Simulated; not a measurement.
# Ta2SiNi3: a trial structure relaxed, part 3 of 3

Where does this trial cell of Ta2SiNi3 go when cell and atoms are let free?

DFT PBE, scalar-relativistic, plane waves, PAW. Earlier steps stand in the parts before.

## Step 4: Relaxation on the finer mesh

The end of the coarse run is made exact in the group found at a tolerance of 0.06 Å and reduced to its primitive cell. The moments had died out, so spin is switched off.

Contents of input.yaml:

```yaml
crystal:
  lattice:
    - [3.4335917746, 0.0, 0.0]
    - [0.0, 3.4335917746, 0.0]
    - [0.0, 0.0, 7.9080744761]
  atoms:
    - { symbol: Ta, position: [0.5, 0.5, 0.6886145876] }
    - { symbol: Ta, position: [0.5, 0.5, 0.3113854124] }
    - { symbol: Si, position: [0.5, 0.5, 0.0] }
    - { symbol: Ni, position: [0.0, 0.0, 0.6407197163] }
    - { symbol: Ni, position: [0.0, 0.0, 0.3592802837] }
    - { symbol: Ni, position: [0.0, 0.0, 0.0] }
basis:
  ecutwfc: 420
kpoints:
  mp_grid: { grid: [12, 12, 6] }
hamiltonian:
  xc: pbe
scf:
  occupations: { method: gaussian, width: 0.1 }
output:
  forces: true
  stress: true
  eigenvalues: true
  write_density: true
  write_potential: true
  elf: true
  volumetric_format: npy
relax:
  adjacent_minimum: "off"
  f_tol: 0.01
  max_steps: 80
  cell: { stress_tol: 0.05 }
```

Command:

```console
$ dft run input.yaml --threads 1 --pin off --max-ram 2560MiB --backend cpu --events-out ev --progress --plain --runs-dir out
```

Standard output:

```text
Warning: RAYON_NUM_THREADS=1 ignored (pool sized by the plan → 1); use --threads N
Engine: dft, x86_64-unknown-linux-gnu
Pseudopotentials: kind: paw
Pseudopotential: Ta, paw, valence charge 13, recommended cutoff 420 eV (normal), Ta.paw
Pseudopotential: Si, paw, valence charge 4, recommended cutoff 420 eV (normal), Si.paw
Pseudopotential: Ni, paw, valence charge 18, recommended cutoff 420 eV (normal), Ni.paw
Functional definition: PBE
  parameter kappa = 0.804
  parameter beta = 0.06672455060314922
  exchange = pbe_x(kappa = kappa, mu = beta*pi^2/3)
  correlation = pbe_c(beta = beta)
Crystal: 6 atoms, lattice volume = 93.233 Å³
Basis set: ecut = 420 eV, 1855 PW (Γ), exchange–correlation on 48×48×108 points (8 copies of the dense FFT grid, shifted against one another)
Bands: 51, of which v1, the nominal top of the filled ones, is band 42 counted from 1 (41 counted from 0)
Symmetry: 16 space group operations
Space group: P4/mmm (ITA 123), of the structure as read, at distance tolerance 4.5e-5 Å
k-points: 112 of 864
Non-local potential: Ta, projectors of the file, l = 0: 3, l = 1: 2, l = 2: 2, l = 3: 1
Non-local potential: Si, projectors of the file, l = 0: 2, l = 1: 2, l = 2: 2
Non-local potential: Ni, projectors of the file, l = 0: 3, l = 1: 2, l = 2: 3, l = 3: 1
PAW form: soft (Blöchl's): semilocal exchange-correlation on the pseudo side does not see the compensation charge
PAW one-centre angular grid: Ta, 590 points (default); XC on 64 Gauss nodes
PAW one-centre angular grid: Si, 110 points (default); XC on 64 Gauss nodes
PAW one-centre angular grid: Ni, 590 points (default); XC on 64 Gauss nodes
Initial density: superposition of atomic densities (neutral atoms: chi_scale 0, normalization atom), corrected by the library's trained network
Initial wavefunctions: pseudopotential atomic-orbital guess
Functional: x = pbe(κ = 0.804, μ = 0.2195149727645171), c = pbe(β = 0.06672455060314922)
SCF iter   1: F=—  HF=-38017.392484 eV  |F-HF|=—  |Δ(HF+E_count)|=         —  Δρ=2.34e-2  dr2=1.13e0  ethr=1.77e-3  ⟨swp⟩=5.8  Hψ=20287  notcnv=0
preconditioner: auto → Kerker (q_TF=auto, 2.681 Å⁻¹)  [metal: Δε(μ)=0.006 eV  Ē_g=4.821 eV  σ=0.100 eV  W_gap=0.04  n_scr=30 (ndim 8)  ℏωp=25.5 eV  f_vac=0.000  D(μ)=4.60/eV (n_scr^D=38)]
SCF iter   2: F=—  HF=-38017.350341 eV  |F-HF|=—  |Δ(HF+E_count)|=   4.21e-2  Δρ=8.21e-3  dr2=2.96e-1  ethr=1.35e-3  ⟨swp⟩=1.8  Hψ=6856  notcnv=0  defer=32
SCF iter   3: F=—  HF=-38017.331014 eV  |F-HF|=—  |Δ(HF+E_count)|=   1.93e-2  Δρ=1.80e-3  dr2=2.03e-2  ethr=3.52e-4  ⟨swp⟩=1.3  Hψ=5510  notcnv=0  defer=50
SCF iter   4: F=—  HF=-38017.329915 eV  |F-HF|=—  |Δ(HF+E_count)|=   1.10e-3  Δρ=1.24e-3  dr2=1.38e-3  ethr=2.41e-5  ⟨swp⟩=1.3  Hψ=5529  notcnv=0  defer=50
SCF iter   5: F=—  HF=-38017.329747 eV  |F-HF|=—  |Δ(HF+E_count)|=   1.68e-4  Δρ=7.10e-4  dr2=5.37e-4  ethr=1.64e-6  ⟨swp⟩=2.0  Hψ=7545  notcnv=0  defer=50
SCF iter   6: F=—  HF=-38017.329727 eV  |F-HF|=—  |Δ(HF+E_count)|=   2.01e-5  Δρ=2.40e-4  dr2=6.82e-5  ethr=6.39e-7  ⟨swp⟩=1.2  Hψ=6085  notcnv=0  defer=50
SCF iter   7: F=—  HF=-38017.329815 eV  |F-HF|=—  |Δ(HF+E_count)|=   8.86e-5  Δρ=1.15e-4  dr2=1.05e-5  ethr=8.12e-8  ⟨swp⟩=2.4  Hψ=8411  notcnv=0  defer=111
SCF iter   8: F=—  HF=-38017.329815 eV  |F-HF|=—  |Δ(HF+E_count)|=   8.19e-7  Δρ=3.07e-5  dr2=9.32e-7  ethr=1.25e-8  ⟨swp⟩=1.2  Hψ=5694  notcnv=0  defer=113
SCF iter   9: F=-38017.329815 eV  HF=-38017.329815 eV  |F-HF|=1.55e-8  |Δ(HF+E_count)|=   1.10e-7  Δρ=4.32e-6  dr2=1.96e-8  ethr=1.19e-10  ⟨swp⟩=11.8  Hψ=41726  notcnv=0
SCF 1 converged in 9 iterations: F = -38017.329815 eV  dr2 = 1.96e-8
relax step   1: F+E_penalty+E_count = -38017.32981455 eV  Δ(F+E_penalty+E_count) = +0.000e0 eV  max|allowed force component| = 1.792e-1 eV/Å  Δτ_max = 0.0000 Å  P = -0.248 GPa  Ω = 93.233 Å³  (9 SCF iters, dr2 threshold 1.00e-7 eV, accepted)
Crystal: 6 atoms, lattice volume = 92.805 Å³
Basis set: ecut = 420 eV, 1831 PW (Γ), exchange–correlation on 48×48×108 points (8 copies of the dense FFT grid, shifted against one another)
Initial density: handed on by an earlier stage of this run
Initial wavefunctions: those handed on with the density
iter 1 solved again at ethr=1.29e-4 eV; its pass at ethr=3.10e-3 eV (dr2=1.08e-1 eV) is discarded
SCF iter   1: F=—  HF=-38017.342124 eV  |F-HF|=—  |Δ(HF+E_count)|=         —  Δρ=6.55e-3  dr2=1.10e-1  ethr=1.29e-4  ⟨swp⟩=1.3  Hψ=20515  notcnv=0
preconditioner: auto → Kerker (q_TF=auto, 2.683 Å⁻¹)  [metal: Δε(μ)=0.005 eV  Ē_g=4.777 eV  σ=0.100 eV  W_gap=0.03  n_scr=30 (ndim 8)  ℏωp=25.6 eV  f_vac=0.000  D(μ)=5.91/eV (n_scr^D=56)]
SCF iter   2: F=—  HF=-38017.337506 eV  |F-HF|=—  |Δ(HF+E_count)|=   4.62e-3  Δρ=3.03e-3  dr2=3.50e-2  ethr=1.29e-4  ⟨swp⟩=1.0  Hψ=5712  notcnv=0
SCF iter   3: F=—  HF=-38017.334860 eV  |F-HF|=—  |Δ(HF+E_count)|=   2.65e-3  Δρ=7.13e-4  dr2=1.48e-3  ethr=4.17e-5  ⟨swp⟩=1.2  Hψ=5741  notcnv=0
SCF iter   4: F=—  HF=-38017.334785 eV  |F-HF|=—  |Δ(HF+E_count)|=   7.53e-5  Δρ=2.78e-4  dr2=8.64e-5  ethr=1.77e-6  ⟨swp⟩=1.6  Hψ=6383  notcnv=0
SCF iter   5: F=—  HF=-38017.334839 eV  |F-HF|=—  |Δ(HF+E_count)|=   5.40e-5  Δρ=8.06e-5  dr2=5.58e-6  ethr=1.03e-7  ⟨swp⟩=2.0  Hψ=9390  notcnv=0
SCF iter   6: F=—  HF=-38017.334838 eV  |F-HF|=—  |Δ(HF+E_count)|=   3.50e-7  Δρ=3.77e-5  dr2=1.66e-6  ethr=7.14e-10  ⟨swp⟩=11.0  Hψ=51103  notcnv=0
SCF iter   7: F=-38017.334838 eV  HF=-38017.334838 eV  |F-HF|=3.55e-7  |Δ(HF+E_count)|=   1.07e-7  Δρ=2.34e-5  dr2=3.05e-7  ethr=7.14e-10  ⟨swp⟩=9.1  Hψ=42013  notcnv=0
SCF 2 converged in 7 iterations: F = -38017.334838 eV  dr2 = 3.05e-7
relax step   2: F+E_penalty+E_count = -38017.33483801 eV  Δ(F+E_penalty+E_count) = -5.023e-3 eV  max|allowed force component| = 5.790e-2 eV/Å  Δτ_max = 0.0242 Å  P = +0.242 GPa  Ω = 92.805 Å³  energy of the carried Pulay correction = +1.422e-4 eV  (7 SCF iters, dr2 threshold 6.00e-7 eV, accepted)
Crystal: 6 atoms, lattice volume = 92.931 Å³
iter 1 solved again at ethr=4.64e-6 eV; its pass at ethr=3.10e-3 eV (dr2=3.90e-3 eV) is discarded
SCF iter   1: F=—  HF=-38017.335341 eV  |F-HF|=—  |Δ(HF+E_count)|=         —  Δρ=1.15e-3  dr2=3.86e-3  ethr=4.64e-6  ⟨swp⟩=1.0  Hψ=17474  notcnv=0
preconditioner: auto → Kerker (q_TF=auto, 2.683 Å⁻¹)  [metal: Δε(μ)=0.011 eV  Ē_g=4.787 eV  σ=0.100 eV  W_gap=0.06  n_scr=30 (ndim 8)  ℏωp=25.6 eV  f_vac=0.000  D(μ)=5.66/eV (n_scr^D=56)]
SCF iter   2: F=—  HF=-38017.335185 eV  |F-HF|=—  |Δ(HF+E_count)|=   1.55e-4  Δρ=5.33e-4  dr2=1.28e-3  ethr=4.60e-6  ⟨swp⟩=1.0  Hψ=5712  notcnv=0
SCF iter   3: F=—  HF=-38017.335087 eV  |F-HF|=—  |Δ(HF+E_count)|=   9.86e-5  Δρ=1.20e-4  dr2=5.25e-5  ethr=1.52e-6  ⟨swp⟩=1.2  Hψ=5741  notcnv=0
SCF iter   4: F=—  HF=-38017.335149 eV  |F-HF|=—  |Δ(HF+E_count)|=   6.25e-5  Δρ=5.52e-5  dr2=2.70e-6  ethr=6.25e-8  ⟨swp⟩=1.5  Hψ=5917  notcnv=0
SCF iter   5: F=—  HF=-38017.335149 eV  |F-HF|=—  |Δ(HF+E_count)|=   2.48e-7  Δρ=2.04e-5  dr2=3.97e-7  ethr=3.21e-9  ⟨swp⟩=2.0  Hψ=8053  notcnv=0
SCF iter   6: F=-38017.335149 eV  HF=-38017.335149 eV  |F-HF|=6.36e-8  |Δ(HF+E_count)|=   2.37e-8  Δρ=8.52e-6  dr2=6.89e-8  ethr=3.19e-10  ⟨swp⟩=9.1  Hψ=39378  notcnv=0
SCF 3 converged in 6 iterations: F = -38017.335149 eV  dr2 = 6.89e-8
relax step   3: F+E_penalty+E_count = -38017.33514890 eV  Δ(F+E_penalty+E_count) = -3.109e-4 eV  max|allowed force component| = 1.640e-2 eV/Å  Δτ_max = 0.0042 Å  P = +0.045 GPa  Ω = 92.931 Å³  energy of the carried Pulay correction = +1.003e-4 eV  (6 SCF iters, dr2 threshold 2.68e-7 eV, accepted)
[... 11 lines left out ...]
relax step   4: F+E_penalty+E_count = -38017.33518187 eV  Δ(F+E_penalty+E_count) = -3.297e-5 eV  max|allowed force component| = 1.108e-2 eV/Å  Δτ_max = 0.0008 Å  P = +0.006 GPa  Ω = 92.945 Å³  energy of the carried Pulay correction = +9.570e-5 eV  (6 SCF iters, dr2 threshold 1.69e-8 eV, accepted)
[... 11 lines left out ...]
relax step   5: F+E_penalty+E_count = -38017.33519463 eV  Δ(F+E_penalty+E_count) = -1.276e-5 eV  max|allowed force component| = 2.746e-4 eV/Å  Δτ_max = 0.0010 Å  P = +0.003 GPa  Ω = 92.940 Å³  energy of the carried Pulay correction = +9.734e-5 eV  (6 SCF iters, dr2 threshold 7.67e-9 eV, accepted)
Initial wavefunctions: pseudopotential atomic-orbital guess (no wavefunctions were taken with the density)
iter 1 solved again at ethr=2.71e-7 eV; its pass at ethr=3.10e-3 eV (dr2=2.28e-4 eV) is discarded
SCF iter   1: F=—  HF=-38017.334848 eV  |F-HF|=—  |Δ(HF+E_count)|=         —  Δρ=2.46e-4  dr2=1.17e-6  ethr=2.71e-7  ⟨swp⟩=3.1  Hψ=34443  notcnv=0
SCF iter   2: F=—  HF=-38017.335066 eV  |F-HF|=—  |Δ(HF+E_count)|=   2.17e-4  Δρ=1.25e-4  dr2=3.09e-7  ethr=1.40e-9  ⟨swp⟩=2.0  Hψ=9378  notcnv=0
SCF iter   3: F=—  HF=-38017.335114 eV  |F-HF|=—  |Δ(HF+E_count)|=   4.77e-5  Δρ=4.09e-6  dr2=7.15e-9  ethr=3.68e-10  ⟨swp⟩=1.0  Hψ=5717  notcnv=0
SCF iter   4: F=—  HF=-38017.335114 eV  |F-HF|=—  |Δ(HF+E_count)|=   7.16e-9  Δρ=5.54e-7  dr2=1.13e-10  ethr=8.51e-12  ⟨swp⟩=2.0  Hψ=8789  notcnv=0
iter 5 did not close the SCF: its close was put off for the readings that it lacked (scf_convergence_deferred on its scf_iter line)
SCF iter   5: F=-38017.335114 eV  HF=-38017.335114 eV  |F-HF|=2.91e-11  |Δ(HF+E_count)|=  1.16e-10  Δρ=2.60e-7  dr2=3.90e-11  ethr=1.00e-12  ⟨swp⟩=1.1  Hψ=5725  notcnv=0
iter 6 did not close the SCF: its close was put off for the readings that it lacked (scf_convergence_deferred on its scf_iter line)
SCF iter   6: F=-38017.335114 eV  HF=-38017.335114 eV  |F-HF|=7.28e-12  |Δ(HF+E_count)|=    0.00e0  Δρ=2.89e-8  dr2=9.91e-13  ethr=1.00e-12  ⟨swp⟩=1.0  Hψ=5712  notcnv=0
iter 7 did not close the SCF: its close was put off for the readings that it lacked (scf_convergence_deferred on its scf_iter line)
SCF iter   7: F=-38017.335114 eV  HF=-38017.335114 eV  |F-HF|=0.00e0  |Δ(HF+E_count)|=    0.00e0  Δρ=1.24e-8  dr2=2.21e-13  ethr=1.00e-12  ⟨swp⟩=1.0  Hψ=5712  notcnv=0
iter 8 did not close the SCF: its close was put off for the readings that it lacked (scf_convergence_deferred on its scf_iter line)
SCF iter   8: F=-38017.335114 eV  HF=-38017.335114 eV  |F-HF|=7.28e-12  |Δ(HF+E_count)|=  7.28e-12  Δρ=6.62e-9  dr2=5.40e-14  ethr=1.00e-12  ⟨swp⟩=1.0  Hψ=5712  notcnv=0
SCF iter   9: F=-38017.335114 eV  HF=-38017.335114 eV  |F-HF|=0.00e0  |Δ(HF+E_count)|=  2.18e-11  Δρ=2.56e-9  dr2=7.33e-15  ethr=1.00e-12  ⟨swp⟩=3.0  Hψ=19557  notcnv=0
SCF 6 converged in 9 iterations: F = -38017.335114 eV  dr2 = 7.33e-15
relax step   6: F+E_penalty+E_count = -38017.33511355 eV  Δ(F+E_penalty+E_count) = +8.108e-5 eV  max|allowed force component| = 2.417e-4 eV/Å  Δτ_max = 0.0000 Å  P = +0.003 GPa  Ω = 92.940 Å³  stress off target by 3.58e-3 GPa  SCF on the basis re-selected at this cell (its energy is not comparable with the rows above)  (9 SCF iters)
basis re-selected at this cell: Δ(F+E_penalty+E_count) = +8.108e-5 eV, ΔP = -0.000 GPa vs the last step (what re-selecting the basis moved, of the pressure what is left beyond the Pulay correction that the steps carried, after the strain that the cell walked since its last selection, with what the two solves' SCF thresholds leave and, on support functions, any second-order correction that the steps lacked; it is no measure of the basis error at this ecutwfc). This SCF's stress stands 3.58e-3 GPa from its target on what of the cell is left free (relax.cell.stress_tol is 5.00e-2 GPa) and its largest allowed force component is 2.42e-4 eV/Å (relax.f_tol is 1.00e-2 eV/Å): within both
SCF converged after 9 iterations
Free energy (F): -38017.335114 eV
Harris-Foulkes:  -38017.335114 eV  (|F-HF|=0.00e0)
Internal energy: -38017.306612 eV  (E = F + TS)
E sigma→0 (E₀):  -38017.320863 eV
Entropy (-TS):   -0.028502 eV (-4.750 meV/atom)
Fermi energy:    15.181476 eV
--- Per-component energies (eV) ---
  E_band       = -1310.817265
  E_kinetic    = 1620.246710
  E_local      = -14891.993802  (includes V_loc(G=0)·N_el)
  E_nonlocal   = 1965.778989
  E_hartree    = 6294.026504
  E_xc         = -744.662137
  E_vxc        = -780.356491  (∫ρ·V_xc dr)
  E_paw        = -22199.302016  (= ΣΔE_a)
  E_vpaw       = -1812.547501  (= ΣTr[D̂ρ^β])
  E_aug_tail   = 0.001814  (compensation charges beyond the density's cutoff)
  E_ewald      = -10061.402675
  E_smearing   = -0.028502  (= −TS)
  E_closure    = 0.000000  (closes the sum)
  Σ components = -38017.335114   (vs F -38017.335114, Δ=0.00e0)
--- Forces (eV/Å), atoms counted from 1 ---
  atom   1  Ta     0.00000000     0.00000000    -0.00022713
  atom   2  Ta     0.00000000     0.00000000     0.00022713
  atom   3  Si     0.00000000     0.00000000     0.00000000
  atom   4  Ni     0.00000000     0.00000000    -0.00024172
  atom   5  Ni     0.00000000     0.00000000     0.00024172
  atom   6  Ni     0.00000000     0.00000000     0.00000000
  max |Σ_I F_I| component: 2.71e-20 eV/Å
--- Stress (GPa, compression-positive) ---
        0.003583       0.000000       0.000000
        0.000000       0.003583       0.000000
        0.000000       0.000000       0.001511
  P = ⅓ Tr σ = 0.0029 GPa (0.029 kbar)
--- Band table (eV; the first three rows and the last of 112) ---
  k-point 0: bands = ["-88.5162", "-88.4936", "-87.7687", "-53.0699", "-53.0511", "-49.0094", "-49.0094", "-48.9909", "-48.9909", "-48.8142", "-48.6312", "-48.2552", "-48.2552", "-48.0296", "-19.7398", "-19.5417", "-19.5417", "-19.5094", "-19.5094", "-19.4195", "5.0720", "8.1478", "8.9845", "10.3382", "10.9253", "11.3261", "11.5983", "11.8346", "11.9115", "12.1404", "12.1404", "12.7930", "12.8740", "13.2242", "13.2242", "13.3119", "13.9952", "13.9952", "14.0442", "14.7178", "15.3089", "15.3089", "16.4020", "16.4921", "17.4639", "17.4639", "17.6035", "17.6035", "19.0040", "19.1855", "19.2561"]
  k-point 1: bands = ["-88.5162", "-88.4936", "-87.7687", "-53.0699", "-53.0511", "-49.0094", "-49.0094", "-48.9909", "-48.9909", "-48.8142", "-48.6312", "-48.2552", "-48.2552", "-48.0296", "-19.7390", "-19.5417", "-19.5417", "-19.5094", "-19.5094", "-19.4203", "5.1146", "7.8707", "9.2515", "10.3440", "10.9163", "11.3270", "11.5972", "11.6623", "12.1014", "12.1387", "12.1387", "12.7965", "12.9472", "13.2541", "13.2541", "13.3121", "13.8010", "13.9561", "13.9561", "14.8722", "15.3704", "15.3704", "16.3968", "16.4976", "16.9053", "16.9053", "18.2334", "18.2334", "18.8625", "19.1846", "19.2569"]
  k-point 2: bands = ["-88.5162", "-88.4936", "-87.7687", "-53.0698", "-53.0511", "-49.0094", "-49.0094", "-48.9909", "-48.9909", "-48.8143", "-48.6311", "-48.2552", "-48.2552", "-48.0296", "-19.7375", "-19.5417", "-19.5417", "-19.5094", "-19.5094", "-19.4219", "5.2097", "7.4888", "9.6122", "10.3560", "10.8978", "11.3289", "11.4943", "11.5949", "12.1352", "12.1352", "12.3328", "12.8035", "13.0551", "13.3125", "13.3252", "13.3252", "13.4713", "13.8681", "13.8681", "15.0323", "15.5357", "15.5357", "16.3877", "16.4037", "16.4037", "16.5072", "18.4838", "18.8967", "18.8967", "19.1831", "19.2585"]
  k-point 111: bands = ["-88.5161", "-88.4935", "-87.7686", "-53.0617", "-53.0431", "-49.0122", "-49.0122", "-48.9935", "-48.9935", "-48.8141", "-48.6310", "-48.2572", "-48.2572", "-48.0294", "-19.7095", "-19.6608", "-19.6608", "-19.6245", "-19.6245", "-19.4016", "8.1539", "10.8980", "10.9407", "10.9407", "11.3626", "11.3634", "11.3634", "11.4673", "12.0165", "12.1218", "12.4628", "13.0638", "13.1792", "13.2250", "13.2366", "13.2366", "13.6808", "13.6808", "13.9796", "14.2461", "14.6174", "14.7300", "14.7300", "16.7063", "16.7063", "17.4577", "17.5512", "17.5512", "17.9932", "18.2413", "18.4582"]
--- Relaxed structure (5 steps of the walk, 5 accepted, 1 SCFs on fresh bases) ---
  F+E_penalty+E_count = -38017.33511355 eV   max|allowed force component| = 2.417e-4 eV/Å   (the final SCF, on the basis selected at the relaxed cell)
  cell:  # Å, volume = 92.9399 Å³
    - [3.4392835001888407, -1.9368920076267035e-35, 0.0]
    - [-1.9368920076267035e-35, 3.4392835001888407, 0.0]
    - [0.0, 0.0, 7.857170190202847]
  atoms:
    - { symbol: Ta, position: [0.5, 0.5, 0.6860201238452929] }
    - { symbol: Ta, position: [0.5, 0.5, 0.31397987615470707] }
    - { symbol: Si, position: [0.5, 0.5, -8.22603916360836e-20] }
    - { symbol: Ni, position: [2.7388098014866345e-38, -2.3742057466637094e-36, 0.6414637873348891] }
    - { symbol: Ni, position: [-1.9171668610406285e-37, -2.264653354604245e-36, 0.358536212665111] }
    - { symbol: Ni, position: [4.0808266042150564e-36, 1.3072681533720799e-35, -8.22603916360836e-20] }
```

Run time: 5.1 min. Hardware: 1 thread of Intel Xeon Platinum 8259CL at 2.50GHz (Skylake/Cascade Lake), shared host; peak memory 0.72 GiB.

Relaxation path:

| step | energy from step 1 (eV/cell) | largest force component (eV/Å) | pressure (GPa) | volume (Å³) |
| --- | --- | --- | --- | --- |
| 1 | 0.0000 | 0.1792 | -0.25 | 93.23 |
| 2 | -0.0050 | 0.0579 | 0.24 | 92.81 |
| 3 | -0.0053 | 0.0164 | 0.04 | 92.93 |
| 4 | -0.0054 | 0.0111 | 0.01 | 92.94 |
| 5 | -0.0054 | 0.0003 | 0.00 | 92.94 |
| 6 | -0.0053 | 0.0002 | 0.00 | 92.94 |

Step 1 is the start. Step 6 repeats the geometry before it on a plane-wave basis chosen anew for that cell, so its energy need not be comparable with the rows above.

|  | before | after | change |
| --- | --- | --- | --- |
| a (Å) | 3.434 | 3.439 | +0.2 % |
| b (Å) | 3.434 | 3.439 | +0.2 % |
| c (Å) | 7.908 | 7.857 | -0.6 % |
| volume (Å³/atom) | 15.54 | 15.49 | -0.3 % |
| shortest distance (Å) | 2.226 | 2.223 | -0.1 % |
| space group (0.01 Å) | P4/mmm | P4/mmm | same |

Forces and stress were held to the start's 16 operations: a distortion of lower symmetry was not tested.

Density in a lattice plane of the grid's cell (edges 3.44 and 7.86 Å, at 0.500 of the third edge), which holds Ta and Si.

Ten even steps from ' ' (0.05 e/Å³) to '@' (4.41 e/Å³):
```
                    
        ......      
          ..        
        ..::..      
      ::##@@##::    
    ..++@@##@@++..  
      ==@@@@@@==    
      ..==**==..    
          ..        
                    
          ..        
      ..==**==..    
      ==@@@@@@==    
    ..++@@##@@++..  
      ::##@@##::    
        ..::..      
          ..        
        ......      
                    
                    
```
Columns run along the first of these edges and rows up along the second, over one cell in 10 and 20 even steps from the bottom left corner. Atoms in the plane (fractional): Ta at (0.50, 0.69), Ta at (0.50, 0.31), Si at (0.50, 1.00).

ELF in the same plane.

Ten even steps from ' ' (0.03) to '@' (0.84):
```
::--**##======##**--
..--**%%@@@@@@%%**--
..::--++##%%##++--::
::..  ..==**==..  ..
--::..==%%%%%%==..::
==::::##++  ++##::::
==--::**##--##**::--
==--..::##@@##::..--
----::..::==::..::--
::::----======----::
----::..::==::..::--
==--..::##@@##::..--
==--::**##--##**::--
==::::##++  ++##::::
--::..==%%%%%%==..::
::..  ..==**==..  ..
..::--++##%%##++--::
..--**%%@@@@@@%%**--
::--**##======##**--
::==**++--##--++**==
```
Columns run along the first of these edges and rows up along the second, over one cell in 10 and 20 even steps from the bottom left corner. Atoms in the plane (fractional): Ta at (0.50, 0.69), Ta at (0.50, 0.31), Si at (0.50, 1.00).

Both are smooth fields of the valence electrons: close to the nuclei they are not physical.

Outside the cores ELF peaks at 0.85 on the Si–Ta line, 1.0 Å from Si; 0.67 in the shell around Si, 1.0 Å from Si.

## Step 5: Results

The summary covers parts 1 to 3.

```
                              quantity                                                                      value
symmetry at the end (tolerance 0.05 Å)                                               space group P4/mmm (No. 123)
                     conventional cell  a = 3.439 Å, b = 3.439 Å, c = 7.857 Å, α = 90.00°, β = 90.00°, γ = 90.00°
                                volume                                                              15.49 Å³/atom
              energy over the elements                                                              +0.36 eV/atom
                       gap on the mesh                                                               none (metal)
```

In words: The space group P4/mmm (No. 123) is kept, at nearly the size of the first guess. The formation energy is positive, so the separate elements lie lower. No finished test with a distortion of lower symmetry is shown, so the end may be a saddle point. The runs treat Ta without spin-orbit coupling. A spin-polarised run here lost its starting moments, which speaks against magnetism, though one start doesn't rule it out. Other magnetic orders were not searched.
